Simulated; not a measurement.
# Al3Ag: what a guessed cell relaxes into, part 2 of 3

Where does this trial cell of Al3Ag go when cell and atoms are let free?

DFT PBE, scalar-relativistic, plane waves, PAW. The steps go on from the part before.

### 3 A loose first relaxation

Contents of input.yaml:

```yaml
crystal:
  lattice:
    - [0.0, 4.13967527, 4.13967527]
    - [4.13967527, 0.0, 4.13967527]
    - [4.13967527, 4.13967527, 0.0]
  atoms:
    - { symbol: Al, position: [0.75, 0.75, 0.75] }
    - { symbol: Al, position: [0.5, 0.5, 0.5] }
    - { symbol: Al, position: [0.625, 0.625, 0.625] }
    - { symbol: Al, position: [0.625, 0.625, 0.125] }
    - { symbol: Al, position: [0.625, 0.125, 0.625] }
    - { symbol: Al, position: [0.125, 0.625, 0.625] }
    - { symbol: Ag, position: [0.0, 0.0, 0.0] }
    - { symbol: Ag, position: [0.25, 0.25, 0.25] }
basis:
  ecutwfc: 420
kpoints:
  mp_grid: { grid: [4, 4, 4] }
hamiltonian:
  xc: pbe
scf:
  occupations: { method: gaussian, width: 0.1 }
  lower_state_search: "off"
output:
  forces: true
  stress: true
  eigenvalues: true
relax:
  adjacent_minimum: "off"
  f_tol: 0.04
  max_steps: 70
  cell: { stress_tol: 0.4 }
```

Run with:

```bash
$ dft run input.yaml --threads 1 --pin off --max-ram 2048MiB --backend cpu --events-out ev --progress --plain --runs-dir out
```

Standard output:

```text
Warning: RAYON_NUM_THREADS=1 ignored (pool sized by the plan → 1); use --threads N
Engine: dft, x86_64-unknown-linux-gnu
Pseudopotentials: kind: paw
Pseudopotential: Al, paw, valence charge 3, recommended cutoff 420 eV (normal), Al.paw
Pseudopotential: Ag, paw, valence charge 19, recommended cutoff 420 eV (normal), Ag.paw
Functional definition: PBE
  parameter kappa = 0.804
  parameter beta = 0.06672455060314922
  exchange = pbe_x(kappa = kappa, mu = beta*pi^2/3)
  correlation = pbe_c(beta = beta)
Crystal: 8 atoms, lattice volume = 141.882 Å³
Basis set: ecut = 420 eV, 2733 PW (Γ), exchange–correlation on 80×80×80 points (8 copies of the dense FFT grid, shifted against one another)
Bands: 36, of which v1, the nominal top of the filled ones, is band 28 counted from 1 (27 counted from 0)
Symmetry: 48 space group operations
Space group: Fd-3m (ITA 227), of the structure as read, at distance tolerance 5.2e-5 Å
k-points: 8 of 64
Non-local potential: Al, projectors of the file, l = 0: 2, l = 1: 2, l = 2: 1
Non-local potential: Ag, projectors of the file, l = 0: 3, l = 1: 2, l = 2: 2, l = 3: 1
PAW form: soft (Blöchl's): semilocal exchange-correlation on the pseudo side does not see the compensation charge
PAW one-centre angular grid: Al, 110 points (default); XC on 64 Gauss nodes
PAW one-centre angular grid: Ag, 590 points (default); XC on 64 Gauss nodes
Initial density: superposition of atomic densities (neutral atoms: chi_scale 0, normalization atom), corrected by the library's trained network
Initial wavefunctions: pseudopotential atomic-orbital guess
Functional: x = pbe(κ = 0.804, μ = 0.2195149727645171), c = pbe(β = 0.06672455060314922)
SCF iter   1: F=—  HF=-18369.576542 eV  |F-HF|=—  |Δ(HF+E_count)|=         —  Δρ=9.94e-3  dr2=4.67e-1  ethr=1.77e-3  ⟨swp⟩=9.2  Hψ=1589  notcnv=0
preconditioner: auto → Kerker (q_TF=auto, 2.337 Å⁻¹)  [metal: Δε(μ)=0.030 eV  Ē_g=6.787 eV  σ=0.100 eV  W_gap=0.17  n_scr=26 (ndim 8)  ℏωp=19.7 eV  f_vac=0.000  D(μ)=4.65/eV (n_scr^D=26)]
SCF iter   2: F=—  HF=-18369.501788 eV  |F-HF|=—  |Δ(HF+E_count)|=   7.48e-2  Δρ=6.34e-3  dr2=1.88e-1  ethr=8.34e-4  ⟨swp⟩=1.1  Hψ=353  notcnv=0  defer=1
preconditioner: auto → Resta (q_TF=auto, 2.337 Å⁻¹)  ε∞=9.7  [insulator: Δε(μ)=0.145 eV  Ē_g=6.697 eV  σ=0.100 eV  W_gap=0.51  n_scr=26 (ndim 8)  ℏωp=19.7 eV  f_vac=0.000  D(μ)=4.77/eV (n_scr^D=26)  ε∞_Penn≈9.7]
SCF iter   3: F=—  HF=-18369.449798 eV  |F-HF|=—  |Δ(HF+E_count)|=   5.20e-2  Δρ=2.97e-3  dr2=2.13e-2  ethr=3.35e-4  ⟨swp⟩=2.5  Hψ=429  notcnv=0  defer=1
SCF iter   4: F=—  HF=-18369.444381 eV  |F-HF|=—  |Δ(HF+E_count)|=   5.42e-3  Δρ=8.25e-4  dr2=8.81e-4  ethr=3.80e-5  ⟨swp⟩=2.0  Hψ=433  notcnv=0  defer=14
SCF iter   5: F=—  HF=-18369.444375 eV  |F-HF|=—  |Δ(HF+E_count)|=   5.74e-6  Δρ=1.36e-4  dr2=2.21e-5  ethr=1.57e-6  ⟨swp⟩=2.6  Hψ=531  notcnv=0  defer=18
SCF iter   6: F=—  HF=-18369.444474 eV  |F-HF|=—  |Δ(HF+E_count)|=   9.87e-5  Δρ=2.72e-5  dr2=1.10e-6  ethr=3.94e-8  ⟨swp⟩=2.4  Hψ=425  notcnv=0  defer=18
SCF iter   7: F=-18369.444475 eV  HF=-18369.444475 eV  |F-HF|=4.68e-9  |Δ(HF+E_count)|=   4.79e-7  Δρ=5.88e-6  dr2=5.67e-8  ethr=1.79e-10  ⟨swp⟩=11.4  Hψ=1396  notcnv=0
SCF 1 converged in 7 iterations: F = -18369.444475 eV  dr2 = 5.67e-8
relax step   1: F+E_penalty+E_count = -18369.44447461 eV  Δ(F+E_penalty+E_count) = +0.000e0 eV  max|allowed force component| = 4.250e-17 eV/Å  Δτ_max = 0.0000 Å  P = +77.534 GPa  Ω = 141.882 Å³  (7 SCF iters, dr2 threshold 1.00e-7 eV, accepted)
Crystal: 8 atoms, lattice volume = 163.661 Å³
Basis set: ecut = 420 eV, 3143 PW (Γ), exchange–correlation on 80×80×80 points (8 copies of the dense FFT grid, shifted against one another)
Initial density: handed on by an earlier stage of this run
Initial wavefunctions: those handed on with the density
iter 1 solved again at ethr=2.36e-3 eV; its pass at ethr=3.10e-3 eV (dr2=1.32e0 eV) is discarded
SCF iter   1: F=—  HF=-18378.460259 eV  |F-HF|=—  |Δ(HF+E_count)|=         —  Δρ=1.63e-2  dr2=1.33e0  ethr=2.36e-3  ⟨swp⟩=1.0  Hψ=1706  notcnv=0
preconditioner: auto → Resta (q_TF=auto, 2.282 Å⁻¹)  ε∞=8.9  [insulator: Δε(μ)=0.231 eV  Ē_g=6.537 eV  σ=0.100 eV  W_gap=0.71  n_scr=26 (ndim 8)  ℏωp=18.4 eV  f_vac=0.000  D(μ)=3.70/eV (n_scr^D=14)  ε∞_Penn≈8.9]
SCF iter   2: F=—  HF=-18378.140633 eV  |F-HF|=—  |Δ(HF+E_count)|=   3.20e-1  Δρ=7.50e-3  dr2=2.37e-1  ethr=2.36e-3  ⟨swp⟩=3.1  Hψ=460  notcnv=0
SCF iter   3: F=—  HF=-18378.073491 eV  |F-HF|=—  |Δ(HF+E_count)|=   6.71e-2  Δρ=2.64e-3  dr2=3.04e-2  ethr=4.23e-4  ⟨swp⟩=2.1  Hψ=435  notcnv=0  defer=8
SCF iter   4: F=—  HF=-18378.066390 eV  |F-HF|=—  |Δ(HF+E_count)|=   7.10e-3  Δρ=1.06e-3  dr2=1.89e-3  ethr=5.42e-5  ⟨swp⟩=2.0  Hψ=364  notcnv=0  defer=8
SCF iter   5: F=—  HF=-18378.066131 eV  |F-HF|=—  |Δ(HF+E_count)|=   2.59e-4  Δρ=2.22e-4  dr2=9.10e-5  ethr=3.38e-6  ⟨swp⟩=2.4  Hψ=449  notcnv=0  defer=8
SCF iter   6: F=—  HF=-18378.066299 eV  |F-HF|=—  |Δ(HF+E_count)|=   1.69e-4  Δρ=3.92e-5  dr2=3.33e-6  ethr=1.62e-7  ⟨swp⟩=2.1  Hψ=427  notcnv=0  defer=10
SCF iter   7: F=-18378.066301 eV  HF=-18378.066301 eV  |F-HF|=1.40e-8  |Δ(HF+E_count)|=   1.13e-6  Δρ=7.91e-6  dr2=1.05e-7  ethr=1.43e-9  ⟨swp⟩=10.5  Hψ=1386  notcnv=0
SCF 2 converged in 7 iterations: F = -18378.066301 eV  dr2 = 1.05e-7
relax step   2: F+E_penalty+E_count = -18378.06630062 eV  Δ(F+E_penalty+E_count) = -8.622e0 eV  max|allowed force component| = 9.642e-17 eV/Å  Δτ_max = 0.0000 Å  P = +51.416 GPa  Ω = 163.661 Å³  energy of the carried Pulay correction = -8.161e-3 eV  (7 SCF iters, dr2 threshold 8.00e-7 eV, accepted)
Crystal: 8 atoms, lattice volume = 187.561 Å³
Basis set: ecut = 420 eV, 3695 PW (Γ), exchange–correlation on 80×80×80 points (8 copies of the dense FFT grid, shifted against one another)
iter 1 solved again at ethr=1.82e-3 eV; its pass at ethr=3.10e-3 eV (dr2=1.02e0 eV) is discarded
SCF iter   1: F=—  HF=-18384.591993 eV  |F-HF|=—  |Δ(HF+E_count)|=         —  Δρ=1.25e-2  dr2=1.02e0  ethr=1.82e-3  ⟨swp⟩=1.0  Hψ=1664  notcnv=0
preconditioner: auto → Resta (q_TF=auto, 2.230 Å⁻¹)  ε∞=8.8  [insulator: Δε(μ)=0.280 eV  Ē_g=6.123 eV  σ=0.100 eV  W_gap=0.61  n_scr=26 (ndim 8)  ℏωp=17.1 eV  f_vac=0.000  D(μ)=3.43/eV (n_scr^D=14)  ε∞_Penn≈8.8]
SCF iter   2: F=—  HF=-18384.349018 eV  |F-HF|=—  |Δ(HF+E_count)|=   2.43e-1  Δρ=5.87e-3  dr2=2.00e-1  ethr=1.82e-3  ⟨swp⟩=3.1  Hψ=458  notcnv=0
SCF iter   3: F=—  HF=-18384.292842 eV  |F-HF|=—  |Δ(HF+E_count)|=   5.62e-2  Δρ=2.03e-3  dr2=2.02e-2  ethr=3.58e-4  ⟨swp⟩=2.6  Hψ=521  notcnv=0  defer=5
SCF iter   4: F=—  HF=-18384.288184 eV  |F-HF|=—  |Δ(HF+E_count)|=   4.66e-3  Δρ=8.16e-4  dr2=1.36e-3  ethr=3.61e-5  ⟨swp⟩=2.0  Hψ=373  notcnv=0  defer=5
SCF iter   5: F=—  HF=-18384.288047 eV  |F-HF|=—  |Δ(HF+E_count)|=   1.36e-4  Δρ=1.86e-4  dr2=9.35e-5  ethr=2.43e-6  ⟨swp⟩=2.6  Hψ=469  notcnv=0  defer=5
SCF iter   6: F=—  HF=-18384.288039 eV  |F-HF|=—  |Δ(HF+E_count)|=   8.55e-6  Δρ=4.22e-5  dr2=3.03e-6  ethr=1.67e-7  ⟨swp⟩=2.6  Hψ=413  notcnv=0  defer=6
SCF iter   7: F=-18384.288041 eV  HF=-18384.288041 eV  |F-HF|=1.69e-8  |Δ(HF+E_count)|=   2.54e-6  Δρ=1.05e-5  dr2=2.48e-7  ethr=1.43e-9  ⟨swp⟩=10.6  Hψ=1286  notcnv=0
SCF 3 converged in 7 iterations: F = -18384.288041 eV  dr2 = 2.48e-7
relax step   3: F+E_penalty+E_count = -18384.28804146 eV  Δ(F+E_penalty+E_count) = -6.222e0 eV  max|allowed force component| = 8.399e-17 eV/Å  Δτ_max = 0.0000 Å  P = +33.454 GPa  Ω = 187.561 Å³  energy of the carried Pulay correction = -1.589e-2 eV  (7 SCF iters, dr2 threshold 8.00e-7 eV, accepted)
[... from here on, the SCF cycles and remarks between the steps are left out ...]
relax step   4: F+E_penalty+E_count = -18388.60173408 eV  Δ(F+E_penalty+E_count) = -4.314e0 eV  max|allowed force component| = 5.956e-17 eV/Å  Δτ_max = 0.0000 Å  P = +20.399 GPa  Ω = 213.681 Å³  energy of the carried Pulay correction = -2.317e-2 eV  (7 SCF iters, dr2 threshold 8.00e-7 eV, accepted)
relax step   5: F+E_penalty+E_count = -18391.28533857 eV  Δ(F+E_penalty+E_count) = -2.684e0 eV  max|allowed force component| = 8.847e-17 eV/Å  Δτ_max = 0.0000 Å  P = +10.414 GPa  Ω = 242.121 Å³  energy of the carried Pulay correction = -3.000e-2 eV  (7 SCF iters, dr2 threshold 8.00e-7 eV, accepted)
relax step   6: F+E_penalty+E_count = -18392.43322881 eV  Δ(F+E_penalty+E_count) = -1.148e0 eV  max|allowed force component| = 6.932e-17 eV/Å  Δτ_max = 0.0000 Å  P = +1.797 GPa  Ω = 272.978 Å³  energy of the carried Pulay correction = -3.641e-2 eV  (7 SCF iters, dr2 threshold 8.00e-7 eV, accepted)
relax step   7: F+E_penalty+E_count = -18392.47041640 eV  Δ(F+E_penalty+E_count) = -3.719e-2 eV  max|allowed force component| = 4.846e-17 eV/Å  Δτ_max = 0.0000 Å  P = -0.131 GPa  Ω = 280.425 Å³  energy of the carried Pulay correction = -3.782e-2 eV  (6 SCF iters, dr2 threshold 8.00e-7 eV, accepted)
relax step   8: F+E_penalty+E_count = -18394.10301000 eV  Δ(F+E_penalty+E_count) = -1.633e0 eV  max|allowed force component| = 4.671e-17 eV/Å  Δτ_max = 0.0000 Å  P = +6.444 GPa  Ω = 280.425 Å³  stress off target by 6.44e0 GPa  SCF on the basis re-selected at this cell (its energy is not comparable with the rows above)  (8 SCF iters)
relax step   9: F+E_penalty+E_count = -18394.90296518 eV  Δ(F+E_penalty+E_count) = -8.000e-1 eV  max|allowed force component| = 4.825e-17 eV/Å  Δτ_max = 0.0000 Å  P = +3.561 GPa  Ω = 306.749 Å³  energy of the carried Pulay correction = -7.200e-3 eV  (7 SCF iters, dr2 threshold 8.00e-7 eV, accepted)
relax step  10: F+E_penalty+E_count = -18395.37092396 eV  Δ(F+E_penalty+E_count) = -4.680e-1 eV  max|allowed force component| = 6.223e-17 eV/Å  Δτ_max = 0.0000 Å  P = +0.924 GPa  Ω = 342.768 Å³  energy of the carried Pulay correction = -2.148e-2 eV  (7 SCF iters, dr2 threshold 8.00e-7 eV, accepted)
relax step  11: F+E_penalty+E_count = -18395.41358248 eV  Δ(F+E_penalty+E_count) = -4.266e-2 eV  max|allowed force component| = 5.081e-17 eV/Å  Δτ_max = 0.0000 Å  P = +0.142 GPa  Ω = 357.458 Å³  energy of the carried Pulay correction = -2.668e-2 eV  (6 SCF iters, dr2 threshold 8.00e-7 eV, accepted)
Basis set: ecut = 420 eV, 6879 PW (Γ), exchange–correlation on 108×108×108 points (8 copies of the dense FFT grid, shifted against one another)
iter 1 solved again at ethr=2.80e-7 eV; its pass at ethr=3.10e-3 eV (dr2=1.57e-4 eV) is discarded
SCF iter   1: F=—  HF=-18395.435373 eV  |F-HF|=—  |Δ(HF+E_count)|=         —  Δρ=3.50e-4  dr2=5.13e-5  ethr=2.80e-7  ⟨swp⟩=3.4  Hψ=2100  notcnv=0
preconditioner: auto → Resta (q_TF=auto, 2.003 Å⁻¹)  ε∞=8.7  [insulator: Δε(μ)=0.162 eV  Ē_g=4.479 eV  σ=0.100 eV  W_gap=0.69  n_scr=58 (ndim 8)  ℏωp=12.4 eV  f_vac=0.000  D(μ)=3.16/eV (n_scr^D=14)  ε∞_Penn≈8.7]
SCF iter   2: F=—  HF=-18395.444776 eV  |F-HF|=—  |Δ(HF+E_count)|=   9.40e-3  Δρ=1.79e-4  dr2=9.99e-6  ethr=9.16e-8  ⟨swp⟩=2.0  Hψ=452  notcnv=0
SCF iter   3: F=—  HF=-18395.447922 eV  |F-HF|=—  |Δ(HF+E_count)|=   3.15e-3  Δρ=2.73e-5  dr2=9.69e-7  ethr=1.78e-8  ⟨swp⟩=2.0  Hψ=452  notcnv=0
SCF iter   4: F=—  HF=-18395.447918 eV  |F-HF|=—  |Δ(HF+E_count)|=   3.32e-6  Δρ=1.03e-5  dr2=1.14e-7  ethr=1.73e-9  ⟨swp⟩=3.0  Hψ=473  notcnv=0
SCF iter   5: F=—  HF=-18395.447926 eV  |F-HF|=—  |Δ(HF+E_count)|=   7.08e-6  Δρ=2.29e-6  dr2=2.47e-8  ethr=2.04e-10  ⟨swp⟩=2.0  Hψ=450  notcnv=0
SCF iter   6: F=-18395.447926 eV  HF=-18395.447926 eV  |F-HF|=2.79e-9  |Δ(HF+E_count)|=   2.33e-7  Δρ=4.30e-7  dr2=1.20e-9  ethr=9.14e-12  ⟨swp⟩=3.6  Hψ=1190  notcnv=0
SCF 12 converged in 6 iterations: F = -18395.447926 eV  dr2 = 1.20e-9
relax step  12: F+E_penalty+E_count = -18395.44792576 eV  Δ(F+E_penalty+E_count) = -3.434e-2 eV  max|allowed force component| = 4.590e-17 eV/Å  Δτ_max = 0.0000 Å  P = +0.232 GPa  Ω = 357.458 Å³  stress off target by 2.32e-1 GPa  SCF on the basis re-selected at this cell (its energy is not comparable with the rows above)  (6 SCF iters)
basis re-selected at this cell: Δ(F+E_penalty+E_count) = -3.434e-2 eV, ΔP = +0.090 GPa vs the last step (what re-selecting the basis moved, of the pressure what is left beyond the Pulay correction that the steps carried, after the strain that the cell walked since its last selection, with what the two solves' SCF thresholds leave and, on support functions, any second-order correction that the steps lacked; it is no measure of the basis error at this ecutwfc). The dense FFT grid was sized anew with the basis: this SCF ran on 54×54×54 points, the steps before it on 50×50×50, so part of this shift can come from that change (see relax.cell in the input reference). This SCF's stress stands 2.32e-1 GPa from its target on what of the cell is left free (relax.cell.stress_tol is 4.00e-1 GPa) and its largest allowed force component is 4.59e-17 eV/Å (relax.f_tol is 4.00e-2 eV/Å): within both
SCF converged after 6 iterations
Free energy (F): -18395.447926 eV
Harris-Foulkes:  -18395.447926 eV  (|F-HF|=2.79e-9)
Internal energy: -18395.432214 eV  (E = F + TS)
E sigma→0 (E₀):  -18395.440070 eV
Entropy (-TS):   -0.015712 eV (-1.964 meV/atom)
Fermi energy:    1.562562 eV
--- Per-component energies (eV) ---
  E_band       = -1054.860757
  E_kinetic    = 1171.777317
  E_local      = -9376.932608  (includes V_loc(G=0)·N_el)
  E_nonlocal   = 234.020854
  E_hartree    = 4194.518612
  E_xc         = -588.510209
  E_vxc        = -616.121043  (∫ρ·V_xc dr)
  E_paw        = -10615.246792  (= ΣΔE_a)
  E_vpaw       = -856.645734  (= ΣTr[D̂ρ^β])
  E_aug_tail   = 0.000614  (compensation charges beyond the density's cutoff)
  E_ewald      = -3415.060001
  E_smearing   = -0.015712  (= −TS)
  E_closure    = 0.000000  (closes the sum)
  Σ components = -18395.447926   (vs F -18395.447926, Δ=0.00e0)
--- Forces (eV/Å), atoms counted from 1 ---
  atom   1  Al     0.00000000     0.00000000     0.00000000
  atom   2  Al    -0.00000000    -0.00000000    -0.00000000
  atom   3  Al     0.00000000     0.00000000    -0.00000000
  atom   4  Al     0.00000000     0.00000000    -0.00000000
  atom   5  Al     0.00000000    -0.00000000     0.00000000
  atom   6  Al     0.00000000     0.00000000    -0.00000000
  atom   7  Ag     0.00000000    -0.00000000    -0.00000000
  atom   8  Ag    -0.00000000     0.00000000    -0.00000000
  max |Σ_I F_I| component: 1.62e-17 eV/Å
--- Stress (GPa, compression-positive) ---
        0.232459       0.000000       0.000000
        0.000000       0.232459       0.000000
        0.000000      -0.000000       0.232459
  P = ⅓ Tr σ = 0.2325 GPa (2.325 kbar)
--- Band table (eV; the first three rows and the last of 8) ---
  k-point 0: bands = ["-89.1054", "-89.1054", "-52.6199", "-52.6199", "-52.6199", "-52.6199", "-52.6199", "-52.6199", "-6.1151", "-4.2464", "-3.1070", "-3.1070", "-3.1070", "-1.5525", "-1.5525", "-1.5218", "-1.5218", "-1.5218", "-1.5185", "-1.5185", "-1.5185", "-1.4968", "-1.4968", "-0.4066", "-0.4066", "-0.4066", "0.5297", "1.7179", "1.7179", "2.1524", "3.1452", "3.1452", "3.1452", "3.7254", "3.7254", "3.7254"]
  k-point 1: bands = ["-89.1054", "-89.1054", "-52.6199", "-52.6199", "-52.6199", "-52.6199", "-52.6199", "-52.6199", "-6.0016", "-4.6865", "-3.1344", "-3.1344", "-2.6223", "-1.5399", "-1.5399", "-1.5399", "-1.5365", "-1.5365", "-1.5053", "-1.5053", "-1.4929", "-1.4929", "-1.4886", "-0.5785", "-0.2840", "-0.2840", "0.9312", "1.6795", "1.6795", "1.7769", "2.2310", "2.8274", "2.8274", "3.8455", "3.8455", "4.1717"]
  k-point 2: bands = ["-89.1054", "-89.1054", "-52.6199", "-52.6199", "-52.6199", "-52.6199", "-52.6199", "-52.6199", "-5.8289", "-5.0650", "-3.1605", "-3.1605", "-2.2589", "-1.5479", "-1.5479", "-1.5308", "-1.5176", "-1.5176", "-1.5074", "-1.5074", "-1.4932", "-1.4875", "-1.4875", "-0.4716", "-0.1576", "-0.1576", "0.6339", "1.4437", "1.8994", "1.8994", "2.1587", "2.1587", "2.6475", "3.7024", "3.7687", "3.7687"]
  k-point 7: bands = ["-89.1054", "-89.1054", "-52.6199", "-52.6199", "-52.6199", "-52.6199", "-52.6199", "-52.6199", "-5.4957", "-5.4957", "-3.2238", "-3.2238", "-1.5578", "-1.5578", "-1.5295", "-1.5295", "-1.5233", "-1.5233", "-1.5086", "-1.5086", "-1.4987", "-1.4987", "-1.3379", "-1.3379", "0.0742", "0.0742", "0.7778", "0.7778", "2.0251", "2.0251", "2.5989", "2.5989", "3.1061", "3.1061", "3.3227", "3.3227"]
--- Relaxed structure (10 steps of the walk, 10 accepted, 2 SCFs on fresh bases) ---
  F+E_penalty+E_count = -18395.44792576 eV   max|allowed force component| = 4.590e-17 eV/Å   (the final SCF, on the basis selected at the relaxed cell)
  cell:  # Å, volume = 357.4580 Å³
    - [6.560291492353067e-34, 5.632895320027834, 5.632895320027833]
    - [5.632895320027833, 4.611311689770509e-33, 5.632895320027833]
    - [5.632895320027833, 5.632895320027834, 3.116138458867709e-33]
  atoms:
    - { symbol: Al, position: [0.7499999999999999, 0.7500000000000001, 0.75] }
    - { symbol: Al, position: [0.49999999999999994, 0.49999999999999994, 0.49999999999999994] }
    - { symbol: Al, position: [0.6249999999999999, 0.6249999999999999, 0.6249999999999999] }
    - { symbol: Al, position: [0.6249999999999999, 0.6249999999999999, 0.125] }
    - { symbol: Al, position: [0.6249999999999999, 0.125, 0.6249999999999998] }
    - { symbol: Al, position: [0.125, 0.6249999999999999, 0.6249999999999998] }
    - { symbol: Ag, position: [-1.624997886073068e-34, 1.6420963051346799e-34, 9.326417657535319e-35] }
    - { symbol: Ag, position: [0.24999999999999997, 0.24999999999999997, 0.24999999999999997] }
```

It took 26 s on 1 thread of Intel Xeon 6975P-C (Granite Rapids), shared host; peak memory 0.6 GiB.

The steps of the relaxation:

| step | energy from step 1 (eV/cell) | largest force component (eV/Å) | pressure (GPa) | volume (Å³) |
| --- | --- | --- | --- | --- |
| 1 | 0.0000 | 0.0000 | 77.53 | 141.88 |
| 2 | -8.6218 | 0.0000 | 51.42 | 163.66 |
| 3 | -14.8436 | 0.0000 | 33.45 | 187.56 |
| 4 | -19.1573 | 0.0000 | 20.40 | 213.68 |
| 5 | -21.8409 | 0.0000 | 10.41 | 242.12 |
| 6 | -22.9888 | 0.0000 | 1.80 | 272.98 |
| 7 | -23.0259 | 0.0000 | -0.13 | 280.43 |
| 8 | -24.6585 | 0.0000 | 6.44 | 280.43 |
| 9 | -25.4585 | 0.0000 | 3.56 | 306.75 |
| 10 | -25.9264 | 0.0000 | 0.92 | 342.77 |
| 11 | -25.9691 | 0.0000 | 0.14 | 357.46 |
| 12 | -26.0035 | 0.0000 | 0.23 | 357.46 |

Step 1 is the start. Steps 8, 12 each repeat the geometry before them on a plane-wave basis chosen anew, so the energy can jump there without any move.

Lengths and angles in the start's conventional setting:

|  | before | after | change |
| --- | --- | --- | --- |
| a (Å) | 8.279 | 11.266 | +36.1 % |
| b (Å) | 8.279 | 11.266 | +36.1 % |
| c (Å) | 8.279 | 11.266 | +36.1 % |
| volume (Å³/atom) | 17.74 | 44.68 | +151.9 % |
| shortest distance (Å) | 1.793 | 2.439 | +36.1 % |
| space group (0.01 Å) | Fd-3m | Fd-3m | same |

Forces and stress were held to the start's 48 operations: a distortion of lower symmetry was not tested.

[end of part 2 of 3]
